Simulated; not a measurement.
# MoW3: one candidate of a structure search, part 3 of 3

Where does this trial cell of MoW3 go when cell and atoms are let free?

DFT PBE, scalar-relativistic, plane waves, PAW. The steps go on from the part before.

### 4 Spin check on a coarse mesh

input.yaml reads:

```yaml
crystal:
  lattice:
    - [4.4883796314, 0.0, 0.0]
    - [0.0, 4.4883796314, 0.0]
    - [0.0, 0.0, 3.1878031149]
  atoms:
    - { symbol: Mo, position: [0.0, 0.0, 0.0], spin: 1.0 }
    - { symbol: W, position: [0.5, 0.0, 0.5] }
    - { symbol: W, position: [0.0, 0.5, 0.5] }
    - { symbol: W, position: [0.5, 0.5, 0.0] }
basis:
  ecutwfc: 420
kpoints:
  mp_grid: { grid: [4, 4, 6] }
hamiltonian:
  xc: pbe
scf:
  occupations: { method: gaussian, width: 0.1 }
  lower_state_search: "off"
output:
  forces: true
  stress: true
  eigenvalues: true
  populations: true
magnetization:
  spin_polarized: true
```

Started as:

```
> dft run input.yaml --threads 1 --pin off --max-ram 2560MiB --backend cpu --events-out ev --progress --plain --runs-dir out
```

The log of the run, cut to the lines that bear on the results:

```text
[...]
SCF converged after 16 iterations
Magnetization: -0.0000 μB (28.0000 up, 28.0000 down)
Absolute magnetization: 0.0000 μB (∫|ρ↑−ρ↓|, with the PAW one-centre terms)
Spin contamination: 0.0000 ħ² per cell (⟨S²⟩ above its minimum at these occupations)
[...]
       -0.024362       0.000000       0.000000
        0.000000      -0.024362       0.000000
        0.000000       0.000000       0.033772
  P = ⅓ Tr σ = -0.0050 GPa (-0.050 kbar)
--- Band table (eV; the first three rows and the last of 48) ---
[...]
--- Löwdin populations: 4 sites ---
  site symbol       q [e]    m [muB]
     0     Mo     14.0907    -0.0000
     1      W     13.7729     0.0000
     2      W     13.7729     0.0000
     3      W     13.8521     0.0000
  spilling = 0.009130 (of n_electrons = 56.000000)
```

It took 20 s on 1 thread of Intel Xeon at 2.50GHz (Skylake/Cascade Lake), shared host; peak memory 0.41 GiB.

Per atom:

| atom | Löwdin electrons |
| --- | --- |
| Mo1 | 14.09 |
| W2 | 13.77 |
| W3 | 13.77 |
| W4 | 13.85 |

The Löwdin counts miss 0.51 of the 56 electrons, which the atomic orbitals do not span, so they are no charges.

The same cell is solved with trial moments on Mo. The largest site moment that stays is 0.00 μB and the cell's total 0.00 μB. The workflow keeps spin only above 0.25 μB on a site, so the next run goes without spin.

### 5 Full relaxation

The end of the coarse run is made exact in the group found at a tolerance of 0.06 Å and reduced to its primitive cell.

input.yaml reads:

```yaml
crystal:
  lattice:
    - [4.4883796314, 0.0, 0.0]
    - [0.0, 4.4883796314, 0.0]
    - [0.0, 0.0, 3.1878031149]
  atoms:
    - { symbol: Mo, position: [0.0, 0.0, 0.0] }
    - { symbol: W, position: [0.5, 0.0, 0.5] }
    - { symbol: W, position: [0.0, 0.5, 0.5] }
    - { symbol: W, position: [0.5, 0.5, 0.0] }
basis:
  ecutwfc: 420
kpoints:
  mp_grid: { grid: [10, 10, 14] }
hamiltonian:
  xc: pbe
scf:
  occupations: { method: gaussian, width: 0.1 }
output:
  forces: true
  stress: true
  eigenvalues: true
relax:
  adjacent_minimum: "off"
  f_tol: 0.01
  max_steps: 80
  cell: { stress_tol: 0.05 }
```

Started as:

```
> dft run input.yaml --threads 1 --pin off --max-ram 2560MiB --backend cpu --events-out ev --progress --plain --runs-dir out
```

The log of the run, cut to the lines that bear on the results:

```text
Warning: RAYON_NUM_THREADS=1 ignored (pool sized by the plan → 1); use --threads N
[...]
[... 4 set-up lines as earlier in the session ...]
[...]
Crystal: 4 atoms, lattice volume = 64.220 Å³
[...]
  cell:  # Å, volume = 64.1955 Å³
    - [4.495400789788347, -2.6982562769772476e-35, 0.0]
    - [-2.6982562769772476e-35, 4.495400789788347, 0.0]
    - [0.0, 0.0, 3.1766378754013935]
  atoms:
    - { symbol: Mo, position: [3.2507998047906937e-37, 3.240978657344196e-38, 0.0] }
    - { symbol: W, position: [0.5, -1.2112748517346713e-38, 0.5000000000000001] }
    - { symbol: W, position: [-4.710877058503338e-37, 0.5, 0.5000000000000001] }
    - { symbol: W, position: [0.5, 0.5, 0.0] }
```

Wall time 3 min (1 thread of Intel Xeon at 2.50GHz (Skylake/Cascade Lake), shared host); peak memory 0.58 GiB.

Step by step:

```csv
step,E - E(step 1) (eV/cell),largest force component (eV/Å),pressure (GPa),volume (Å³)
1,0.0000,0.0000,-0.11,64.22
2,0.0158,0.0000,0.45,64.11
3,-0.0011,0.0000,-0.03,64.20
4,-0.0011,0.0000,-0.01,64.20
5,-0.0011,0.0000,-0.01,64.20
```

Step 1 is the start. Step 5 repeats the geometry before it on a plane-wave basis chosen anew for that cell, so its energy need not be comparable with the rows above. Step 2 was tried and not accepted.

|  | before | after | change |
| --- | --- | --- | --- |
| a (Å) | 4.488 | 4.495 | +0.2 % |
| b (Å) | 4.488 | 4.495 | +0.2 % |
| c (Å) | 3.188 | 3.177 | -0.4 % |
| volume (Å³/atom) | 16.06 | 16.05 | 0.0 % |
| shortest distance (Å) | 2.753 | 2.752 | 0.0 % |
| space group (0.01 Å) | P4/mmm | P4/mmm | same |

Forces and stress were held to the start's 16 operations: a distortion of lower symmetry was not tested.

### 6 What came out

This closing draws on all 3 parts. Changes of volume or cell count from the first structure of part 1.

```
                              quantity                                                                      value
symmetry at the end (tolerance 0.05 Å)                                               space group P4/mmm (No. 123)
                     conventional cell  a = 4.495 Å, b = 4.495 Å, c = 3.177 Å, α = 90.00°, β = 90.00°, γ = 90.00°
                                volume                                                              16.05 Å³/atom
              energy over the elements                                                               0.00 eV/atom
                       gap on the mesh                                                               none (metal)
```

What this shows: The space group P4/mmm (No. 123) is kept, and the volume per atom shrinks by 8.3 % from the first guess. The formation energy of this structure is too near zero to say whether it is bound against the elements. No finished test with a distortion of lower symmetry is shown, so the end may be a saddle point. The runs treat W without spin-orbit coupling. Other magnetic orders were not searched.
